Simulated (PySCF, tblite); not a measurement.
**C3H13Ge2N: geometry, infrared bands and NMR shifts**

Aim: predict the infrared bands and NMR shifts of C3H13Ge2N (`C[CH](C)[GeH2][GeH2][NH2]`).

Computed with tblite 0.8.0 and PySCF 2.14.0, with density-fitted response routines of our own, on a single molecule in the gas phase. Atoms count from 0, in the outputs and in this text.

**1. Starting geometry**

19 atoms, charge 0, multiplicity 1; geometry from: force field or distance geometry start.

Bonds of the start (Å): C0–C1 1.51, C1–C2 1.48, C1–Ge3 1.96, Ge3–Ge4 2.38, Ge4–N5 1.84, C0–H6 1.11, C0–H7 1.10, C0–H8 1.12, C1–H9 1.12, C2–H10 1.12, C2–H11 1.12, C2–H12 1.10, Ge3–H13 1.55, Ge3–H14 1.55, Ge4–H15 1.55, Ge4–H16 1.55, N5–H17 1.06, N5–H18 1.06.

**2. Geometry optimisation with GFN2-xTB**

Job settings and geometry (Å):

```
{"job": {"kind": "relax", "xc": "GFN2-xTB", "basis": "xTB"}, "charge": 0, "multiplicity": 1}
C     -0.828900    -0.984800    -0.991300
C     -1.332500    -0.410300     0.315600
C     -2.464200     0.538400     0.183200
Ge     0.213800     0.495800     1.111600
Ge     1.989800     0.746500    -0.458400
N      3.258700    -0.544100    -0.105900
H     -1.574600    -1.659000    -1.473200
H     -0.433200    -0.208700    -1.669500
H      0.040000    -1.635600    -0.724100
H     -1.628800    -1.208600     1.046300
H     -2.814300     0.805200     1.212100
H     -2.079500     1.454100    -0.325500
H     -3.304300     0.182400    -0.437900
H     -0.276500     1.924200     1.462300
H      0.723300    -0.211400     2.392100
H      2.626900     2.129400    -0.180300
H      1.516400     0.586800    -1.920400
H      2.912500    -1.501000    -0.384700
H      3.445700    -0.489900     0.940500
```

Run with:

```bash
OMP_NUM_THREADS=1 python probes_run.py task.json out
```

This one command runs all jobs of the session in turn.

Log:

```text
step      E/eV     max force
  0    -538.76345    1.776
  1    -538.95351    0.817
  2    -539.03655    0.857
  3    -539.09773    0.660
  4    -539.14610    0.474
  5    -539.16695    0.389
  6    -539.19110    0.349
  7    -539.21241    0.350
  8    -539.23701    0.425
  9    -539.25587    0.355
 10    -539.26908    0.238
 11    -539.27799    0.228
 12    -539.28633    0.259
 13    -539.29432    0.223
 14    -539.30024    0.145
 15    -539.30472    0.124
 16    -539.30915    0.173
 17    -539.31375    0.223
 18    -539.31793    0.180
 19    -539.32137    0.126
 20    -539.32460    0.148
 21    -539.32829    0.195
 22    -539.33190    0.184
 23    -539.33420    0.099
 24    -539.33538    0.072
 25    -539.33624    0.072
 26    -539.33729    0.119
 27    -539.33866    0.146
 28    -539.34025    0.135
 29    -539.34189    0.103
 30    -539.34348    0.089
 31    -539.34488    0.106
 32    -539.34612    0.108
 33    -539.34736    0.079
 34    -539.34871    0.100
 35    -539.35017    0.109
 36    -539.35153    0.092
 37    -539.35253    0.090
 38    -539.35322    0.061
 39    -539.35374    0.068
 40    -539.35414    0.044
 41    -539.35444    0.042
 42    -539.35470    0.040
 43    -539.35497    0.051
 44    -539.35524    0.046
 45    -539.35548    0.034
 46    -539.35567    0.034
 47    -539.35585    0.041
 48    -539.35606    0.056
 49    -539.35631    0.054
 50    -539.35658    0.037
 51    -539.35682    0.043
 52    -539.35704    0.038
 53    -539.35723    0.033
 54    -539.35738    0.033
 55    -539.35751    0.026
 56    -539.35762    0.027
 57    -539.35775    0.034
 58    -539.35790    0.044
 59    -539.35805    0.040
 60    -539.35816    0.025
 61    -539.35823    0.018
 62    -539.35829    0.020
 63    -539.35837    0.029
 64    -539.35850    0.035
 65    -539.35868    0.040
 66    -539.35888    0.037
 67    -539.35901    0.024
 68    -539.35909    0.018
 69    -539.35914    0.016
 70    -539.35919    0.021
 71    -539.35924    0.018
 72    -539.35931    0.022
 73    -539.35938    0.022
 74    -539.35947    0.026
 75    -539.35957    0.032
 76    -539.35970    0.028
 77    -539.35987    0.029
 78    -539.36007    0.035
 79    -539.36035    0.042
 80    -539.36074    0.048
 81    -539.36128    0.056
 82    -539.36188    0.058
 83    -539.36245    0.055
 84    -539.36298    0.056
 85    -539.36363    0.066
 86    -539.36447    0.103
 87    -539.36591    0.117
 88    -539.36755    0.124
 89    -539.37046    0.125
 90    -539.37159    0.078
 91    -539.37296    0.154
 92    -539.37445    0.079
 93    -539.37604    0.069
 94    -539.37716    0.087
 95    -539.37805    0.082
 96    -539.37877    0.091
 97    -539.37985    0.087
 98    -539.38156    0.097
 99    -539.38410    0.104
100    -539.38587    0.121
101    -539.38777    0.139
102    -539.38994    0.192
103    -539.39237    0.180
104    -539.39731    0.146
105    -539.40908    0.120
106    -539.41255    0.115
107    -539.41551    0.182
108    -539.41718    0.161
109    -539.41958    0.110
110    -539.42088    0.094
111    -539.42145    0.108
112    -539.42272    0.072
113    -539.42336    0.065
114    -539.42446    0.070
115    -539.42590    0.119
116    -539.42696    0.099
117    -539.42799    0.088
118    -539.42856    0.048
119    -539.42893    0.046
120    -539.42916    0.037
121    -539.42934    0.027
122    -539.42949    0.029
123    -539.42965    0.029
124    -539.42982    0.029
125    -539.42998    0.028
126    -539.43012    0.025
127    -539.43024    0.028
128    -539.43038    0.032
129    -539.43052    0.033
130    -539.43063    0.024
131    -539.43072    0.022
132    -539.43081    0.023
133    -539.43089    0.017
134    -539.43096    0.018
135    -539.43102    0.015
136    -539.43109    0.017
137    -539.43118    0.018
138    -539.43130    0.025
139    -539.43143    0.027
140    -539.43152    0.020
141    -539.43159    0.015
142    -539.43163    0.012
143    -539.43166    0.011
144    -539.43169    0.009
```

The steps of the relaxation: (not every step is listed)

```csv
step,energy from step 0 (eV),largest force (eV/Å)
0,0.0000,1.7764
1,-0.1901,0.8167
2,-0.2731,0.8569
3,-0.3343,0.6596
4,-0.3827,0.4739
5,-0.4035,0.3894
6,-0.4276,0.3493
7,-0.4490,0.3504
8,-0.4736,0.4253
21,-0.5648,0.1954
34,-0.5853,0.0998
47,-0.5924,0.0411
60,-0.5947,0.0247
73,-0.5959,0.0220
86,-0.6010,0.1029
99,-0.6206,0.1039
112,-0.6593,0.0715
125,-0.6665,0.0275
138,-0.6678,0.0245
139,-0.6680,0.0269
140,-0.6681,0.0204
141,-0.6681,0.0148
142,-0.6682,0.0120
143,-0.6682,0.0112
144,-0.6682,0.0093
```

Distances of close pairs at the start and the end, largest changes first:

```csv
bond,before (Å),after (Å),change (Å)
N5–H18,1.064,1.012,-0.053
N5–H17,1.055,1.012,-0.043
C1–C2,1.483,1.522,+0.039
Ge4–H15,1.548,1.509,-0.039
C1–Ge3,1.961,1.999,+0.038
Ge3–Ge4,2.384,2.418,+0.035
Ge4–H16,1.545,1.512,-0.033
Ge3–H13,1.550,1.517,-0.033
```

The end geometry stands in the next job.

**3. Infrared spectrum with GFN2-xTB**

Job settings and geometry (Å):

```
{"job": {"kind": "ir", "xc": "GFN2-xTB", "basis": "xTB"}, "charge": 0, "multiplicity": 1}
C     -1.353557    -1.471172    -0.683543
C     -1.520946    -0.384955     0.369593
C     -2.084983     0.888592    -0.244329
Ge     0.238817    -0.001684     1.237411
Ge     1.895192     0.902425    -0.275077
N      3.560681     0.169362    -0.224177
H     -2.306179    -1.704793    -1.158199
H     -0.660630    -1.141586    -1.458942
H     -0.961095    -2.384020    -0.235592
H     -2.211910    -0.740869     1.139546
H     -2.219516     1.655181     0.518397
H     -1.404972     1.276304    -1.004617
H     -3.049114     0.701079    -0.716548
H      0.012499     0.913006     2.426766
H      0.741586    -1.275434     1.903548
H      2.147575     2.373196    -0.051722
H      1.504448     0.763013    -1.728959
H      3.607888    -0.810388    -0.472524
H      4.054412     0.281992     0.651503
```

Log:

```text
mode    cm-1     km/mol
  1       7.4      0.94
  2      51.2      0.13
  3      67.0      1.58
  4     123.9      7.64
  5     162.2     45.68
  6     198.0      0.35
  7     226.4      0.02
  8     231.4      0.82
  9     246.5      1.17
 10     271.2      3.07
 11     323.0     25.40
 12     377.9     10.54
 13     402.1      0.90
 14     520.5     15.28
 15     567.6    462.47
 16     590.4     99.79
 17     613.8    311.98
 18     630.8     96.12
 19     653.6    181.14
 20     744.2    167.19
 21     819.5    351.25
 22     825.9    116.42
 23     862.0     75.76
 24     928.2      2.14
 25     939.9      3.20
 26     988.6      1.37
 27    1021.1     13.39
 28    1135.6      1.04
 29    1167.4      3.43
 30    1235.9     17.21
 31    1300.9      0.03
 32    1407.7      4.78
 33    1419.0      1.94
 34    1487.1      0.33
 35    1497.2      3.82
 36    1499.7      2.67
 37    1502.8     25.74
 38    1506.6      5.85
 39    1810.6    262.71
 40    1873.8    547.39
 41    1900.3    475.85
 42    1944.8    766.52
 43    2918.0     47.80
 44    2981.2     12.15
 45    2987.3     86.42
 46    2996.1     12.52
 47    3000.8     63.05
 48    3006.1     38.35
 49    3007.1     48.38
 50    3405.1      4.55
 51    3427.7      2.91
```

Which atoms move in the most intense modes:

```csv
cm⁻¹,km/mol,atoms
568,462.5,"N5 55 %, H17 15 %, H18 11 %"
614,312.0,"H16 41 %, H14 23 %, H18 15 %"
654,181.1,"N5 22 %, H18 18 %, H14 15 %, H17 13 %"
820,351.2,"H16 37 %, H15 32 %, H14 12 %, H13 12 %"
1811,262.7,"H14 66 %, H13 28 %"
1874,547.4,"H16 61 %, H15 33 %"
1900,475.9,"H13 67 %, H14 29 %"
1945,766.5,"H15 63 %, H16 33 %"
```

**4. Shielding tensors: PBE0/pcSseg-1**

Settings changed since step 3:

```diff
@@ -1,2 +1,2 @@
-{"job": {"kind": "ir", "xc": "GFN2-xTB", "basis": "xTB"}, "charge": 0, "multiplicity": 1}
+{"job": {"kind": "nmr", "xc": "PBE0", "basis": "pcSseg-1"}, "charge": 0, "multiplicity": 1}
 C     -1.353557    -1.471172    -0.683543
```

Method: GIAO PBE0/pcSseg-1 NMR shielding, non-relativistic, gas phase.

Log:

```text
coarse grid: 67632 points
cycle   1  E = -4329.5772641906  dE = -1.053e+00  |g| = 1.267e+00  |ddm| = 3.902e+00
cycle   2  E = -4329.4729075189  dE =  1.044e-01  |g| = 1.374e+00  |ddm| = 1.424e+00
cycle   3  E = -4329.7025010652  dE = -2.296e-01  |g| = 2.007e-01  |ddm| = 1.042e+00
cycle   4  E = -4329.7106716254  dE = -8.171e-03  |g| = 6.989e-02  |ddm| = 2.173e-01
cycle   5  E = -4329.7115211745  dE = -8.495e-04  |g| = 1.085e-02  |ddm| = 6.146e-02
cycle   6  E = -4329.7115474507  dE = -2.628e-05  |g| = 3.662e-03  |ddm| = 1.496e-02
cycle   7  E = -4329.7115506294  dE = -3.179e-06  |g| = 9.377e-04  |ddm| = 3.783e-03
final grid: 140528 points
cycle   8  E = -4329.7115026068  dE =  2.247e-08  |g| = 1.177e-03  |ddm| = 2.808e-03
cycle   9  E = -4329.7115023337  dE =  2.731e-07  |g| = 1.639e-03  |ddm| = 2.610e-03
cycle  10  E = -4329.7115029271  dE = -5.934e-07  |g| = 1.336e-04  |ddm| = 1.465e-03
cycle  11  E = -4329.7115029313  dE = -4.141e-09  |g| = 2.821e-05  |ddm| = 1.547e-04
cycle  12  E = -4329.7115029314  dE = -1.210e-10  |g| = 3.480e-06  |ddm| = 2.378e-05
converged SCF energy = -4329.7115029314

GIAO shielding tensors (ppm)
atom      isotropic    diamagn.    paramagn.     s11        s22        s33       span
  0 C      163.671     248.742     -85.071    148.008    157.273    185.732     37.724
  1 C      165.269     250.214     -84.946    162.344    164.547    168.916      6.572
  2 C      163.339     248.314     -84.975    149.433    155.020    185.565     36.131
  3 Ge    1543.949    2757.963   -1214.014   1449.722   1498.215   1683.911    234.189
  4 Ge    1465.601    2756.370   -1290.769   1280.398   1446.606   1669.800    389.402
  5 N      273.077     317.956     -44.879    240.837    254.307    324.087     83.249
  6 H       30.407      30.026       0.381     25.849     27.192     38.179     12.329
  7 H       30.485      31.935      -1.449     25.493     31.174     34.790      9.297
  8 H       30.255      31.228      -0.973     25.146     28.591     37.028     11.882
  9 H       30.176      32.459      -2.283     26.503     27.124     36.900     10.398
 10 H       30.360      30.649      -0.289     25.265     28.570     37.245     11.980
 11 H       30.895      31.517      -0.621     25.771     31.752     35.162      9.392
 12 H       30.477      29.677       0.800     25.902     27.196     38.335     12.433
 13 H       27.809      31.165      -3.356     21.130     22.830     39.467     18.337
 14 H       28.003      31.514      -3.511     21.471     23.234     39.303     17.832
 15 H       26.925      29.129      -2.204     19.337     23.026     38.413     19.076
 16 H       26.825      29.648      -2.823     19.241     24.115     37.118     17.876
 17 H       32.420      31.952       0.468     23.614     29.086     44.560     20.946
 18 H       32.297      30.116       2.180     23.718     28.414     44.759     21.041
```

Wall time 65 s (1 thread of Arm Neoverse V1, shared host); peak memory 0.96 GiB.

The references, computed at this level on geometries of the same kind, shield at (ppm): ¹H TMS 31.72, ¹³C TMS 186.9, ¹⁵N NH3 267.7, ⁷³Ge GeMe4 1331. Their shielding less the atom's gives the shift. The references are single molecules in the gas phase, so shifts against H2O, NH3, PH3, H3PO4 or CFCl3 are not on the usual liquid scales and can be off by tens of ppm. Atoms listed in one row are averaged.

```csv
atoms,environment,σ (ppm),δ (ppm)
"C0, C2",methyl carbon,163.5,23.4
C1,sp3 CH bonded to Ge,165.3,21.7
"H15, H16","hydrogen on a germanium bonded to Ge, N",26.87,4.84
"H13, H14","hydrogen on a germanium bonded to C, Ge",27.91,3.81
H9,hydrogen on an sp3 CH bonded to Ge,30.18,1.54
"H6, H7, H8, H10, H11, H12",hydrogen on a methyl carbon,30.48,1.24
"H17, H18",hydrogen on a nitrogen bonded to Ge,32.36,-0.64
Ge4,"germanium bonded to Ge, N, 2 H",1466,-135
Ge3,"germanium bonded to C, Ge, 2 H",1544,-213
N5,"nitrogen bonded to Ge, 2 H",273.1,-5.3
```

The run also stored atomic charges by several schemes (e):

```csv
atoms,Mulliken,IAO,Hirshfeld,ESP fit
"C0, C2",-0.22,-0.41,-0.12,-0.54
C1,-0.58,-0.30,-0.09,0.38
Ge3,0.12,0.29,0.22,-0.17
Ge4,0.36,0.51,0.28,0.63
N5,-0.65,-0.79,-0.33,-0.98
```

Mayer bond orders: C0–C1 1.01, C1–C2 1.01, C1–Ge3 0.91, Ge3–Ge4 0.88, Ge4–N5 0.96.

Orbitals, density, ELF and potential are computed afterwards from the orbital file.

Frontier orbitals at PBE0/pcSseg-1, with the share of their density that lies nearest to each atom:

```csv
orbital,energy (eV),lies on
HOMO,-6.79,N5 46 %; Ge3 14 %; Ge4 9 %
LUMO,0.02,Ge4 17 %; Ge3 12 %; 4 H atoms about 8 % each
```

ELF in a plane through or near 8 of the atoms.

Ten even steps from '0' (0.00) to '9' (1.00):
```
0000000000000000000000000000
0000000000000000000000000000
0000000000000000000000000000
0000000267400000000000000000
0000003999940000255100000000
0000005999950000377200000000
0000000999841002576564000000
0000000362122004722999300000
0000234316524201633999400000
0001478827725200465786100000
0001583471133101331000000000
0001467752221014654310000000
0000169970000057339993000000
0000179980000046439995000000
0000027830000014645991000000
0000000000000003521210000000
0000000000000000100000000000
0000000000000000000000000000
0000000000000000000000000000
0000000000000000000000000000
```
The map spans 13.4 Å across and 9.7 Å up, centred on the molecule. Atoms in the plane (x, y in Å): C0 (1.6, -1.4), C2 (2.0, 1.1), Ge4 (-2.0, 0.6), N5 (-3.5, -0.3), H6 (2.6, -1.6), H12 (3.0, 0.9), H15 (-2.4, 2.0), H17 (-3.5, -1.4).

log10 of the density (e/Å³) in the same plane.

Ten even steps from ' ' (-4.0) to '@' (1.8):
```
                                                        
                                                        
              ..::::....        ........                
          ....::------::........::::::::..              
          ..::==++++==--::::::--======----....          
        ..::--++****++==--::----++++++==--::..          
        ..::--++******++==--====********++==::..        
      ..::--==++********++====++**####****==--::        
    ..::==++++++**@@@@##++====++**######**==--::        
    ::--++********@@@@##++++==++********++==--..        
    ::--++**%%##******++++====++****++====--::..        
    ::--++**####**++++++====++++******++==::..          
    ..::==++****++==------==++**%%%%##**++--::          
      ::--==++++++--::::----++**######**++--::          
        ::--====--::....::--==++****++++==::..          
        ....::::..      ..::--==++======--::..          
                          ..::--------::..              
                            ....::::....                
                                                        
                                                        
```
The map spans 13.4 Å across and 9.7 Å up, centred on the molecule. Atoms in the plane (x, y in Å): C0 (1.6, -1.4), C2 (2.0, 1.1), Ge4 (-2.0, 0.6), N5 (-3.5, -0.3), H6 (2.6, -1.6), H12 (3.0, 0.9), H15 (-2.4, 2.0), H17 (-3.5, -1.4).

On the surface of density 0.002 e/bohr³ the electrostatic potential runs from -1.47 V near N5 to 1.38 V near H18.

**5. What came out**

| quantity | value |
| --- | --- |
| strongest single infrared mode (GFN2-xTB) | 1945 cm⁻¹, 767 km/mol |
| zero-point energy (GFN2-xTB) | 91.2 kcal/mol |
| ¹³C shifts against TMS (PBE0/pcSseg-1, means over atoms taken as alike) | 23.4, 21.7 ppm |
| ¹H shifts against TMS (PBE0/pcSseg-1, means over atoms taken as alike) | 4.84, 3.81, 1.54, 1.24, -0.64 ppm |
| ⁷³Ge shifts against GeMe4 (PBE0/pcSseg-1) | -135, -213 ppm |
| ¹⁵N shifts against NH3 (PBE0/pcSseg-1) | -5.3 ppm |
| surface potential, least and greatest | -1.47 V and 1.38 V |

In words: Relaxing lowered the energy by 0.668 eV in 144 steps; the close pair that moved most is N5–H18, from 1.064 to 1.012 Å. All 51 modes are real, so the xTB geometry is a minimum. The strongest single mode, at 1945 cm⁻¹, moves mainly H15 and H16. Unscaled tight-binding wavenumbers are off by several per cent, some by more. Its intensities can rank the bands wrongly. At PBE0/pcSseg-1: The largest span, 389 ppm, is at Ge4, where the paramagnetic term is -1291 ppm. Spin-orbit coupling is left out, which matters for shieldings and couplings at and beside the heavy atoms.
